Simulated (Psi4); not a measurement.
**RbNa (SMILES [Na][Rb]): MP2/def2-SVP (Cholesky decomposition, core potential, density fitting for correlation, cholesky tolerance 1e-05, sweep point 7)**

What is the vertical ionisation energy of RbNa at MP2/def2-SVP (Cholesky decomposition, core potential, density fitting for correlation, cholesky tolerance 1e-05, sweep point 7)? 

The calculation is run with Psi4 1.11.

2 further runs of the same task are left out: 2 set aside as unsound or not needed.

### 1 The system as given

RbNa has 2 atoms, charge 0, and is taken as a singlet. As SMILES, `[Na][Rb]`. The shape is that of a PBE0-D4/def2-TZVP optimisation.

Bond lengths: Na1–Rb2 3.700 Å.

### 2 The energy at MP2/def2-SVP (Cholesky decomposition, core potential, density fitting for correlation, cholesky tolerance 1e-05, sweep point 7)

The input, input.in:

```
memory 1600 mb

molecule {
  Na     0.000000     0.000000    -0.211020
  Rb     0.000000     0.000000     3.489100
  symmetry c1
}

set globals {
  basis              def2-SVP
  puream             true
  scf_type           cd
  num_frozen_docc    1
  cholesky_tolerance 1e-05
}

energy_value, wavefunction = energy('mp2', return_wfn=True)
print_variables()
```

Launch:

```sh
$ psi4 -i input.in -o input.out -n 1
```

input.out:

```text
Psi4 1.11 release

   => Loading Basis Set <=

    Name: DEF2-SVP
    Role: ORBITAL
    Keyword: BASIS

    !!!  WARNING: ECP capability is in beta. Please check occupations closely.  !!!

         ---------------------------------------------------------
                                   SCF
                              RHF Reference
                        1 Threads,   1525 MiB Core
         ---------------------------------------------------------

  ==> Geometry <==

    Molecular point group: c1
    Full point group: C_inf_v

    Geometry (in Angstrom), charge = 0, multiplicity = 1:

       Center              X                  Y                   Z               Mass
    ------------   -----------------  -----------------  -----------------  -----------------
         NA           0.000000000000     0.000000000000    -2.911763410082    22.989769282000
         RB           0.000000000000     0.000000000000     0.788356589918    84.911789737900

  Running in c1 symmetry.

  Rotational constants: A = ************  B =      0.06806  C =      0.06806 [cm^-1]
  Rotational constants: A = ************  B =   2040.37829  C =   2040.37829 [MHz]
  Nuclear repulsion =   14.158606709060788

  Charge       = 0
  Multiplicity = 1
  Electrons    = 20
  Nalpha       = 10
  Nbeta        = 10

  ==> Algorithm <==

  SCF Algorithm Type is CD.
  DIIS enabled.
  MOM disabled.
  Fractional occupation disabled.
  Guess Type is SAD.
  Energy threshold   = 1.00e-08
  Density threshold  = 1.00e-08
  Integral threshold = 1.00e-12

  ==> Primary Basis <==

  Basis Set: DEF2-SVP
    Blend: DEF2-SVP
    Number of shells: 17
    Number of basis functions: 39
    Number of Cartesian functions: 42
    Spherical Harmonics?: true
    Max angular momentum: 2

  Core potential: DEF2-SVP
    Number of shells: 4
    Number of ECP primitives: 10
    Number of ECP core electrons: 28
    Max angular momentum: 3

  ==> Integral Setup <==

  ==> CDJK: Cholesky-decomposed J/K Matrices <==

    J tasked:                     Yes
    K tasked:                     Yes
    wK tasked:                     No
    Integrals threads:              1
    Memory [MiB]:                1144
    Algorithm:                   Core
    Integral Cache:              NONE
    Schwarz Cutoff:             1E-12
    Cholesky tolerance:      1.00E-05
    No. Cholesky vectors:         220

  Minimum eigenvalue in the overlap matrix is 9.2755792013E-03.
  Reciprocal condition number of the overlap matrix is 2.5133685350E-03.
    Using symmetric orthogonalization.

  ==> Pre-Iterations <==

  SCF Guess: Superposition of Atomic Densities via on-the-fly atomic UHF (no occupation information).

   -------------------------
    Irrep   Nso     Nmo
   -------------------------
     A         39      39
   -------------------------
    Total      39      39
   -------------------------

  ==> Iterations <==

                        Total Energy        Delta E     RMS |[F,P]|

   @RHF iter SAD:  -184.90896885623533   -1.84909e+02   0.00000e+00
   @RHF iter   1:  -185.51910173777767   -6.10133e-01   4.49311e-03 ADIIS/DIIS
   @RHF iter   2:  -185.58563354800455   -6.65318e-02   1.25691e-03 ADIIS/DIIS
   @RHF iter   3:  -185.59037434944139   -4.74080e-03   3.91774e-04 ADIIS/DIIS
   @RHF iter   4:  -185.59143575397044   -1.06140e-03   8.41704e-05 DIIS
   @RHF iter   5:  -185.59148854939548   -5.27954e-05   1.63661e-05 DIIS
   @RHF iter   6:  -185.59149091333254   -2.36394e-06   5.22627e-06 DIIS
   @RHF iter   7:  -185.59149108769421   -1.74362e-07   8.10440e-07 DIIS
   @RHF iter   8:  -185.59149109422185   -6.52764e-09   1.65033e-07 DIIS
   @RHF iter   9:  -185.59149109442950   -2.07649e-10   1.75949e-08 DIIS
   @RHF iter  10:  -185.59149109443254   -3.04112e-12   3.58761e-09 DIIS
  Energy and wave function converged.

  ==> Post-Iterations <==

    Orbital Energies [Eh]
    ---------------------

    Doubly Occupied:

       1A    -40.448622     2A     -2.774105     3A     -1.578740
       4A     -1.496055     5A     -1.495800     6A     -1.495800
       7A     -0.810918     8A     -0.810918     9A     -0.810313
      10A     -0.141710

    Virtual:

      11A      0.001232    12A      0.028042    13A      0.028042
      14A      0.047863    15A      0.061968    16A      0.066021
      17A      0.066021    18A      0.076881    19A      0.076882
      20A      0.090104    21A      0.140102    22A      0.140102
      23A      0.156089    24A      0.183297    25A      0.346704
      26A      0.354871    27A      0.354871    28A      0.388671
      29A      0.388671    30A      0.400086    31A      0.400086
      32A      0.421827    33A      0.422580    34A      0.422580
      35A      0.489010    36A      0.489010    37A      0.679221
      38A      0.794962    39A     19.612272

    Final Occupation by Irrep:
              A
    DOCC [    10 ]
    NA   [    10 ]
    NB   [    10 ]

  @RHF Final Energy:  -185.59149109443254

   => Energetics <=

    Nuclear Repulsion Energy =             14.1586067090607877
    One-Electron Energy =                -295.7742345342041403
    Two-Electron Energy =                  96.0241367307107936
    Total Energy =                       -185.5914910944325698

Computation Completed

Properties will be evaluated at   0.000000,   0.000000,   0.000000 [a0]

Properties computed using the SCF density matrix

 Multipole Moments:

 ------------------------------------------------------------------------------------
     Multipole            Electronic (a.u.)      Nuclear  (a.u.)        Total (a.u.)
 ------------------------------------------------------------------------------------

 L = 1.  Multiply by 2.5417464519 to convert [e a0] to [Debye]
 Dipole X            :         -0.0000000            0.0000000           -0.0000000
 Dipole Y            :         -0.0000000            0.0000000           -0.0000000
 Dipole Z            :         48.7419253          -47.1187869            1.6231385
 Magnitude           :                                                    1.6231385

 ------------------------------------------------------------------------------------

	total time  =          2 seconds =       0.03 minutes

  //>>>>>>>>>>>>>>>>>>>>>>>>>>>>>>>>>>>//
  //               DFMP2               //
  //<<<<<<<<<<<<<<<<<<<<<<<<<<<<<<<<<<<//

   => Loading Basis Set <=

    Name: (DEF2-SVP AUX)
    Role: RIFIT
    Keyword: DF_BASIS_MP2

	 --------------------------------------------------------
	                          DF-MP2
	      2nd-Order Density-Fitted Moller-Plesset Theory
	              RMP2 Wavefunction,   1 Threads

	 --------------------------------------------------------

   => Auxiliary Basis Set <=

  Basis Set: (DEF2-SVP AUX)
    Blend: DEF2-SVP-RI
    Number of shells: 41
    Number of basis functions: 123
    Number of Cartesian functions: 143
    Spherical Harmonics?: true
    Max angular momentum: 3

	 --------------------------------------------------------
	                 NBF =    39, NAUX =   123
	 --------------------------------------------------------
	   CLASS    FOCC     OCC    AOCC    AVIR     VIR    FVIR
	   PAIRS       1      10       9      29      29       0
	 --------------------------------------------------------

	-----------------------------------------------------------
	 ==================> DF-MP2 Energies <====================
	-----------------------------------------------------------
	 Reference Energy          =    -185.5914910944325413 [Eh]
	 Singles Energy            =      -0.0000000000000000 [Eh]
	 Same-Spin Energy          =      -0.0171150402938450 [Eh]
	 Opposite-Spin Energy      =      -0.0532463547182480 [Eh]
	 Correlation Energy        =      -0.0703613950120931 [Eh]
	 Total Energy              =    -185.6618524894446409 [Eh]
	-----------------------------------------------------------
	 ================> DF-SCS-MP2 Energies <==================
	-----------------------------------------------------------
	 SCS Same-Spin Scale       =       0.3333333333333333 [-]
	 SCS Opposite-Spin Scale   =       1.2000000000000000 [-]
	 SCS Same-Spin Energy      =      -0.0057050134312817 [Eh]
	 SCS Opposite-Spin Energy  =      -0.0638956256618976 [Eh]
	 SCS Correlation Energy    =      -0.0696006390931793 [Eh]
	 SCS Total Energy          =    -185.6610917335257227 [Eh]
	-----------------------------------------------------------

	total time  =          0 seconds =       0.00 minutes

  Variable Map:
  ----------------------------------------------------------------------------
  "CURRENT CORRELATION ENERGY"           =>      -0.070361395012
  "CURRENT ENERGY"                       =>    -185.661852489445
  "CURRENT REFERENCE ENERGY"             =>    -185.591491094433
  "CUSTOM SCS-MP2 CORRELATION ENERGY"    =>      -0.069600639093
  "CUSTOM SCS-MP2 TOTAL ENERGY"          =>    -185.661091733526
  "DD SOLVATION ENERGY"                  =>       0.000000000000
  "HF KINETIC ENERGY"                    =>     169.244010264432
  "HF POTENTIAL ENERGY"                  =>    -354.835501358864
  "HF TOTAL ENERGY"                      =>    -185.591491094433
  "HF VIRIAL RATIO"                      =>       2.096591192825
  "MP2 CORRELATION ENERGY"               =>      -0.070361395012
  "MP2 DOUBLES ENERGY"                   =>      -0.070361395012
  "MP2 OPPOSITE-SPIN CORRELATION ENERGY" =>      -0.053246354718
  "MP2 SAME-SPIN CORRELATION ENERGY"     =>      -0.017115040294
  "MP2 SINGLES ENERGY"                   =>      -0.000000000000
  "MP2 TOTAL ENERGY"                     =>    -185.661852489445
  "NUCLEAR REPULSION ENERGY"             =>      14.158606709061
  "ONE-ELECTRON ENERGY"                  =>    -295.774234534204
  "PCM POLARIZATION ENERGY"              =>       0.000000000000
  "PE ENERGY"                            =>       0.000000000000
  "SCF ITERATION ENERGY"                 =>    -185.591491094433
  "SCF ITERATIONS"                       =>      10.000000000000
  "SCF TOTAL ENERGY"                     =>    -185.591491094433
  "SCS-MP2 CORRELATION ENERGY"           =>      -0.069600639093
  "SCS-MP2 TOTAL ENERGY"                 =>    -185.661091733526
  "TWO-ELECTRON ENERGY"                  =>      96.024136730711

  Array Variable Map:
  ----------------------------------------------------------------------------
  "CURRENT DIPOLE"                       =>      -0.000000000049 ... 1.623138471239 1 by 3
  "SCF DIPOLE"                           =>      -0.000000000049 ... 1.623138471239 1 by 3
  "SCF TOTAL ENERGIES"                   =>    -184.908968856235 ... -185.591491094433 1 by 11

    Psi4 run time: 0:00:02.35
```

It took 3.9 s on 1 thread of Intel Xeon at 2.70GHz, shared host; peak memory 0.19 GiB.

### 3 The doublet cation at the same level

The input, narb.inp:

```
memory 1.6 GB

molecule geom {
  1 2
  Na     0.000000     0.000000    -0.211020
  Rb     0.000000     0.000000     3.489100
  symmetry c1
}

set {
  basis              def2-SVP
  reference          uhf
  puream             true
  scf_type           cd
  num_frozen_docc    1
  cholesky_tolerance 1e-05
  maxiter            100
}

energy('mp2')
```

Launch:

```sh
$ psi4 narb.inp narb.out -n 1
```

narb.out:

```text
Psi4 1.11 release

   => Loading Basis Set <=

    Name: DEF2-SVP
    Role: ORBITAL
    Keyword: BASIS

    !!!  WARNING: ECP capability is in beta. Please check occupations closely.  !!!

         ---------------------------------------------------------
                                   SCF
                              UHF Reference
                        1 Threads,   1525 MiB Core
         ---------------------------------------------------------

  ==> Geometry <==

    Molecular point group: c1
    Full point group: C_inf_v

    Geometry (in Angstrom), charge = 1, multiplicity = 2:

       Center              X                  Y                   Z               Mass
    ------------   -----------------  -----------------  -----------------  -----------------
         NA           0.000000000000     0.000000000000    -2.911763410082    22.989769282000
         RB           0.000000000000     0.000000000000     0.788356589918    84.911789737900

  Running in c1 symmetry.

  Rotational constants: A = ************  B =      0.06806  C =      0.06806 [cm^-1]
  Rotational constants: A = ************  B =   2040.37829  C =   2040.37829 [MHz]
  Nuclear repulsion =   14.158606709060788

  Charge       = 1
  Multiplicity = 2
  Electrons    = 19
  Nalpha       = 10
  Nbeta        = 9

  ==> Algorithm <==

  SCF Algorithm Type is CD.
  DIIS enabled.
  MOM disabled.
  Fractional occupation disabled.
  Guess Type is SAD.
  Energy threshold   = 1.00e-08
  Density threshold  = 1.00e-08
  Integral threshold = 1.00e-12

  ==> Primary Basis <==

  Basis Set: DEF2-SVP
    Blend: DEF2-SVP
    Number of shells: 17
    Number of basis functions: 39
    Number of Cartesian functions: 42
    Spherical Harmonics?: true
    Max angular momentum: 2

  Core potential: DEF2-SVP
    Number of shells: 4
    Number of ECP primitives: 10
    Number of ECP core electrons: 28
    Max angular momentum: 3

  ==> Integral Setup <==

  ==> CDJK: Cholesky-decomposed J/K Matrices <==

    J tasked:                     Yes
    K tasked:                     Yes
    wK tasked:                     No
    Integrals threads:              1
    Memory [MiB]:                1144
    Algorithm:                   Core
    Integral Cache:              NONE
    Schwarz Cutoff:             1E-12
    Cholesky tolerance:      1.00E-05
    No. Cholesky vectors:         220

  Minimum eigenvalue in the overlap matrix is 9.2755792013E-03.
  Reciprocal condition number of the overlap matrix is 2.5133685350E-03.
    Using symmetric orthogonalization.

  ==> Pre-Iterations <==

  SCF Guess: Superposition of Atomic Densities via on-the-fly atomic UHF (no occupation information).

   -------------------------
    Irrep   Nso     Nmo
   -------------------------
     A         39      39
   -------------------------
    Total      39      39
   -------------------------

  ==> Iterations <==

                        Total Energy        Delta E     RMS |[F,P]|

   @UHF iter SAD:  -184.90896885623533   -1.84909e+02   0.00000e+00
   @UHF iter   1:  -185.41395007323851   -5.04981e-01   3.60852e-03 ADIIS/DIIS
   @UHF iter   2:  -185.44911160181223   -3.51615e-02   1.08770e-03 ADIIS/DIIS
   @UHF iter   3:  -185.45792603177480   -8.81443e-03   6.57940e-04 ADIIS/DIIS
   @UHF iter   4:  -185.46351593204906   -5.58990e-03   1.55243e-04 ADIIS/DIIS
   @UHF iter   5:  -185.46371249416248   -1.96562e-04   6.59277e-05 DIIS
   @UHF iter   6:  -185.46376315044714   -5.06563e-05   3.26605e-05 DIIS
   @UHF iter   7:  -185.46377066658908   -7.51614e-06   7.32260e-06 DIIS
   @UHF iter   8:  -185.46377119205619   -5.25467e-07   1.76610e-06 DIIS
   @UHF iter   9:  -185.46377120586098   -1.38048e-08   1.93266e-07 DIIS
   @UHF iter  10:  -185.46377120606888   -2.07905e-10   3.86012e-08 DIIS
   @UHF iter  11:  -185.46377120607642   -7.53175e-12   4.35758e-09 DIIS
  Energy and wave function converged.

  ==> Post-Iterations <==

   @Spin Contamination Metric:   1.120179268E-04
   @S^2 Expected:                7.500000000E-01
   @S^2 Observed:                7.501120179E-01
   @S   Expected:                5.000000000E-01
   @S   Observed:                5.000000000E-01

    Orbital Energies [Eh]
    ---------------------

    Alpha Occupied:

       1A    -40.625847     2A     -2.952167     3A     -1.740989
       4A     -1.672713     5A     -1.672061     6A     -1.672061
       7A     -0.973879     8A     -0.972648     9A     -0.972648
      10A     -0.331683

    Alpha Virtual:

      11A     -0.112284    12A     -0.095855    13A     -0.095855
      14A     -0.071241    15A     -0.056095    16A     -0.056095
      17A     -0.050778    18A     -0.038377    19A     -0.038375
      20A     -0.027014    21A      0.006315    22A      0.006315
      23A      0.021044    24A      0.052704    25A      0.175794
      26A      0.188303    27A      0.188303    28A      0.221579
      29A      0.221579    30A      0.243727    31A      0.243728
      32A      0.267834    33A      0.267834    34A      0.269853
      35A      0.329573    36A      0.329573    37A      0.514439
      38A      0.639314    39A     19.450400

    Beta Occupied:

       1A    -40.622722     2A     -2.944406     3A     -1.738420
       4A     -1.669033     5A     -1.669033     6A     -1.668697
       7A     -0.971682     8A     -0.971682     9A     -0.970065

    Beta Virtual:

      10A     -0.123018    11A     -0.094156    12A     -0.075951
      13A     -0.075951    14A     -0.056407    15A     -0.043499
      16A     -0.043499    17A     -0.036530    18A     -0.035277
      19A     -0.035277    20A     -0.017167    21A      0.017275
      22A      0.017275    23A      0.043155    24A      0.064063
      25A      0.198700    26A      0.206973    27A      0.206973
      28A      0.239258    29A      0.239258    30A      0.245212
      31A      0.245212    32A      0.275600    33A      0.275600
      34A      0.276673    35A      0.337038    36A      0.337038
      37A      0.526461    38A      0.645390    39A     19.450819

    Final Occupation by Irrep:
              A
    DOCC [     9 ]
    SOCC [     1 ]
    NA   [    10 ]
    NB   [     9 ]

  @UHF Final Energy:  -185.46377120607642

   => Energetics <=

    Nuclear Repulsion Energy =             14.1586067090607877
    One-Electron Energy =                -292.4323212238152792
    Two-Electron Energy =                  92.8099433086780721
    Total Energy =                       -185.4637712060764159

  UHF NO Occupations:
  HONO-2 :    8  A 1.9999911
  HONO-1 :    9  A 1.9999696
  HONO-0 :   10  A 1.0000000
  LUNO+0 :   11  A 0.0000304
  LUNO+1 :   12  A 0.0000089
  LUNO+2 :   13  A 0.0000089
  LUNO+3 :   14  A 0.0000043

Computation Completed

Properties will be evaluated at   0.000000,   0.000000,   0.000000 [a0]

Properties computed using the SCF density matrix

 Multipole Moments:

 ------------------------------------------------------------------------------------
     Multipole            Electronic (a.u.)      Nuclear  (a.u.)        Total (a.u.)
 ------------------------------------------------------------------------------------

 L = 1.  Multiply by 2.5417464519 to convert [e a0] to [Debye]
 Dipole X            :         -0.0000000            0.0000000           -0.0000000
 Dipole Y            :         -0.0000000            0.0000000           -0.0000000
 Dipole Z            :         46.4462508          -47.1187869           -0.6725360
 Magnitude           :                                                    0.6725360

 ------------------------------------------------------------------------------------

	total time  =          1 seconds =       0.02 minutes

  //>>>>>>>>>>>>>>>>>>>>>>>>>>>>>>>>>>>//
  //               DFMP2               //
  //<<<<<<<<<<<<<<<<<<<<<<<<<<<<<<<<<<<//

   => Loading Basis Set <=

    Name: (DEF2-SVP AUX)
    Role: RIFIT
    Keyword: DF_BASIS_MP2

	 --------------------------------------------------------
	                          DF-MP2
	      2nd-Order Density-Fitted Moller-Plesset Theory
	              UMP2 Wavefunction,   1 Threads

	 --------------------------------------------------------

	 --------------------------------------------------------
	                 NBF =    39, NAUX =   123
	 --------------------------------------------------------
	   CLASS    FOCC     OCC    AOCC    AVIR     VIR    FVIR
	   ALPHA       1      10       9      29      29       0
	    BETA       1       9       8      30      30       0
	 --------------------------------------------------------

	-----------------------------------------------------------
	 ==================> DF-MP2 Energies <====================
	-----------------------------------------------------------
	 Reference Energy          =    -185.4637712060764159 [Eh]
	 Singles Energy            =      -0.0000000000000000 [Eh]
	 Same-Spin Energy          =      -0.0142493800508858 [Eh]
	 Opposite-Spin Energy      =      -0.0355348082239711 [Eh]
	 Correlation Energy        =      -0.0497841882748569 [Eh]
	 Total Energy              =    -185.5135553943512718 [Eh]
	-----------------------------------------------------------
	 ================> DF-SCS-MP2 Energies <==================
	-----------------------------------------------------------
	 SCS Same-Spin Scale       =       0.3333333333333333 [-]
	 SCS Opposite-Spin Scale   =       1.2000000000000000 [-]
	 SCS Same-Spin Energy      =      -0.0047497933502953 [Eh]
	 SCS Opposite-Spin Energy  =      -0.0426417698687653 [Eh]
	 SCS Correlation Energy    =      -0.0473915632190606 [Eh]
	 SCS Total Energy          =    -185.5111627692954812 [Eh]
	-----------------------------------------------------------

	total time  =          0 seconds =       0.00 minutes

    Psi4 run time: 0:00:01.50
```

Wall time 3.3 s (1 thread of Intel Xeon at 2.70GHz, shared host); peak memory 0.19 GiB.

### 4 What came out

Level: MP2/def2-SVP (Cholesky decomposition, core potential, density fitting for correlation, cholesky tolerance 1e-05, sweep point 7), 1 core orbital frozen.

| quantity | value |
| --- | --- |
| singlet RbNa: total energy | -185.66185 Eh |
| singlet RbNa: HOMO energy (Hartree–Fock orbitals) | -3.86 eV |
| singlet RbNa: LUMO energy (Hartree–Fock orbitals) | 0.03 eV |
| singlet RbNa: HOMO–LUMO gap (Hartree–Fock orbitals) | 3.89 eV |
| singlet RbNa: correlation energy (1 core orbital frozen) | -70.4 mEh |
| doublet cation: total energy | -185.51356 Eh |
| doublet cation: HOMO energy (Hartree–Fock orbitals) (highest over α and β) | -9.03 eV |
| doublet cation: LUMO energy (Hartree–Fock orbitals) (lowest over α and β) | -3.35 eV |
| doublet cation: correlation energy (1 core orbital frozen) | -49.8 mEh |
| doublet cation: ⟨S²⟩ of the reference determinant | 0.750 |
| vertical ionisation energy (to the doublet cation) | 4.035 eV |

The vertical ionisation energy comes to 4.04 eV (389 kJ/mol).
